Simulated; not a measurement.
# Mg (omega type): how the settings move a single-point run

How sensitive is a single-point run of Mg (omega type) to its settings? A reference run comes first, then one run with altered input.

Computed with an electronic-structure code (reference: DFT, PBE, all-electron PAW with datasets made for the crystal, scalar-relativistic, unless a step's input says otherwise).

2 further runs of the same task are left out: 1 that didn't finish, 1 set aside as unsound or not needed.

### Step 1. The system as given

It takes space group P6/mmm (No. 191, hexagonal). Conventional cell: a = 4.508 Å, b = 4.508 Å, c = 2.700 Å, α = 90.00°, β = 90.00°, γ = 120.00°. Around Mg (site symmetry 6/mmm) lie 14 Mg at 2.70 to 2.93 Å. Around Mg (site symmetry -6m2) lie 11 Mg at 2.60 to 2.93 Å.

Structure file:

```xyz
3
Lattice="4.5077 0.0000 0.0000 -2.2538 3.9037 0.0000 0.0000 0.0000 2.7001" Properties=species:S:1:pos:R:3 pbc="T T T"
Mg    0.0000    0.0000    0.0000
Mg    0.0000    2.6025    1.3500
Mg    2.2538    1.3012    1.3500
```

### Step 2. Reference

The input, input.yaml:

```yaml
crystal:
  lattice:
    - [4.5076569032, 0.0, 0.0]
    - [-2.2538284516, 3.9037453897, 0.0]
    - [0.0, 0.0, 2.7000636506]
  atoms:
    - { symbol: Mg, position: [0.0, 0.0, 0.0] }
    - { symbol: Mg, position: [0.3333333333, 0.6666666667, 0.5] }
    - { symbol: Mg, position: [0.6666666667, 0.3333333333, 0.5] }
kpoints:
  mp_grid: { grid: [7, 7, 10] }
scf:
  occupations: { method: fermi_dirac, width: 0.08 }
hamiltonian:
  xc: pbe
  pseudopotentials: { kind: all_electron, datasets: crystal }
output:
  forces: true
  stress: true
  eigenvalues: true
```

On the command line:

```sh
$ dft run input.yaml --threads 1 --pin off --max-ram 3072MiB --backend cpu --events-out ev --progress --plain --runs-dir out
```

The main lines of its log:

```text
[...]
Basis set: ecut = 140 eV, 179 PW (Γ), exchange–correlation on 40×40×24 points (8 copies of the dense FFT grid, shifted against one another)
[...]
k-points: 48 of 490
[...]
SCF iter   1: F=—  HF=-16352.572680 eV  |F-HF|=—  |Δ(HF+E_count)|=         —  Δρ=1.60e-2  dr2=1.33e-1  ethr=2.15e-3  ⟨swp⟩=3.7  Hψ=2548  notcnv=0
preconditioner: auto → none  [metal: Δε(μ)=0.035 eV  Ē_g=7.772 eV  σ=0.080 eV  W_gap=0.11  n_scr=6 (ndim 8)  ℏωp=13.2 eV  f_vac=0.000  D(μ)=1.07/eV (n_scr^D=6)  sad-step TF]
SCF iter   2: F=—  HF=-16352.610210 eV  |F-HF|=—  |Δ(HF+E_count)|=   3.75e-2  Δρ=1.08e-2  dr2=6.18e-2  ethr=2.15e-3  ⟨swp⟩=2.0  Hψ=566  notcnv=0
[...]
SCF iter   5: F=—  HF=-16352.602923 eV  |F-HF|=—  |Δ(HF+E_count)|=   3.23e-5  Δρ=9.74e-5  dr2=1.41e-5  ethr=1.70e-6  ⟨swp⟩=2.0  Hψ=556  notcnv=0
SCF iter   6: F=-16352.602922 eV  HF=-16352.602922 eV  |F-HF|=7.23e-9  |Δ(HF+E_count)|=   1.59e-6  Δρ=8.59e-6  dr2=3.85e-8  ethr=2.35e-7  ⟨swp⟩=2.4  Hψ=590  notcnv=0
[...]
SCF converged after 6 iterations
Free energy (F): -16352.602918 eV
[...]
E sigma→0 (E₀):  -16352.591834 eV
[...]
Fermi energy:    8.949183 eV
[...]
  P = ⅓ Tr σ = 27.7583 GPa (277.583 kbar)
[...]
```

Run time: 2.4 s. Hardware: 1 thread of Arm Neoverse V2, shared host; peak memory 0.3 GiB.

### Step 3. Variant: mp_grid.grid [2, 2, 3]

Edit input.yaml of step 2 so:

```diff
@@ -10,3 +10,3 @@
 kpoints:
-  mp_grid: { grid: [7, 7, 10] }
+  mp_grid: { grid: [2, 2, 3] }
 scf:
```

On the command line:

```sh
$ dft run input.yaml --threads 1 --pin off --max-ram 3072MiB --backend cpu --events-out ev --progress --plain --runs-dir out
```

Log, cut to the lines that bear on the results:

```text
[...]
band count auto-derived: 8 (N_el = 6.0; filled up to band 3; 7 by the electrons, moments and atoms)
[...]
Pseudopotentials: kind: all_electron
Pseudopotential: Mg, paw, valence charge 10, recommended cutoff 140 eV (normal), Koelling and Harmon's equation, gaussian nucleus
Functional definition: PBE
[...]
Crystal: 3 atoms, lattice volume = 47.512 Å³
Basis set: ecut = 140 eV, 179 PW (Γ), exchange–correlation on 40×40×24 points (8 copies of the dense FFT grid, shifted against one another)
Bands: 8, of which v1, the nominal top of the filled ones, is band 3 counted from 1 (2 counted from 0)
Symmetry: 24 space group operations
Space group: P6/mmm (ITA 191), of the structure as read, at distance tolerance 3.6e-5 Å
k-points: 4 of 12
[...]
SCF iter   1: F=—  HF=-16351.736322 eV  |F-HF|=—  |Δ(HF+E_count)|=         —  Δρ=1.71e-2  dr2=1.52e-1  ethr=2.45e-3  ⟨swp⟩=3.0  Hψ=202  notcnv=0
[...]
SCF iter   6: F=-16351.771673 eV  HF=-16351.771673 eV  |F-HF|=2.04e-9  |Δ(HF+E_count)|=   9.77e-6  Δρ=9.89e-6  dr2=4.63e-8  ethr=6.39e-7  ⟨swp⟩=2.2  Hψ=48  notcnv=0
[...]
SCF converged after 6 iterations
Free energy (F): -16351.771668 eV
[...]
E sigma→0 (E₀):  -16351.734200 eV
Entropy (-TS):   -0.074936 eV (-24.979 meV/atom)
Past the cutoff: the bands carry plane waves up to 1.75 times it, of which those up to 1.5 times it add -0.000121 eV an atom, each by itself; the spheres take 0.000085 eV an atom off the energy for waves past 1.75 times it
By the cutoff:   a pressure is off by up to 0.006 GPa (1.2 times the spheres' own share and the shells' term, over an atom's volume, and 0.004 GPa: a bound that held against runs at twice the plane waves)
Past the cutoffs: a stress includes 0.0010 GPa for waves and charges beyond them, in addition to the slope of what the spheres take
In the spheres:  the bands' charges fall short by 2.8e-7 e at most (sound up to 1e-3), those of shells solved beside the bands by 2.2e-7 e (sound up to 5e-4)
Fermi energy:    8.922244 eV
[...]
  The terms above E_closure are by the made datasets' own strengths, without shells solved beside the bands.
--- Forces (eV/Å), atoms counted from 1 ---
  atom   1  Mg    -0.00000000     0.00000000     0.00000000
  atom   2  Mg    -0.00000000     0.00000000     0.00000000
  atom   3  Mg    -0.00000000    -0.00000000     0.00000000
[...]
--- Stress (GPa, compression-positive) ---
       32.391884      -0.000000       0.000000
        0.000000      32.391884       0.000000
        0.000000       0.000000      20.952755
  P = ⅓ Tr σ = 28.5788 GPa (285.788 kbar)
  It holds what live shells' own plane waves past their cutoff add
--- Band table (eV) ---
  k-point 0: bands = ["0.2127", "8.9070", "8.9070", "8.9449", "8.9449", "11.1565"]
[...]
```

It took 0.89 s on 1 thread of Arm Neoverse V2, shared host; peak memory 0.27 GiB.

Changing the k-point mesh moves the energy by +277.1 meV/atom, and the pressure goes from 27.8 to 28.6 GPa. Sampling errors of the energy have no fixed sign. Cost: 0.89 s against 2.4 s. The variant is not converged in its settings.

### Step 4. All runs together

| run | ending | energy change | pressure (GPa) | gap (eV) | force (eV/Å) | cycles | time |
| --- | --- | --- | --- | --- | --- | --- | --- |
| reference | converged | 0 | 27.8 | 0.00 | 0.00 | 6 | 2.4 s |
| 1: mp_grid.grid [2, 2, 3] | converged | +277.1 meV/atom | 28.6 | 0.00 | 0.00 | 6 | 0.89 s |

Residual by cycle in the longest SCF loop of each run; runs are numbered as in the table. The quantity is the density residual dr2, in eV.

| cycle | reference | run 1 |
| --- | --- | --- |
| 1 | 0.133 | 0.152 |
| 2 | 0.0618 | 0.0689 |
| 3 | 0.001 | 0.00104 |
| 4 | 1.0e-4 | 1.1e-4 |
| 5 | 1.4e-5 | 3.8e-5 |
| 6 | 3.9e-8 | 4.6e-8 |

Changing the k-point mesh moves the energy by +277.1 meV/atom, and the pressure goes from 27.8 to 28.6 GPa. The energy is not variational in the mesh, so the sign tells nothing. Cost: 0.89 s against 2.4 s. The structure is not at rest: the sound run finds 28 GPa, so these are no properties of the relaxed crystal. 
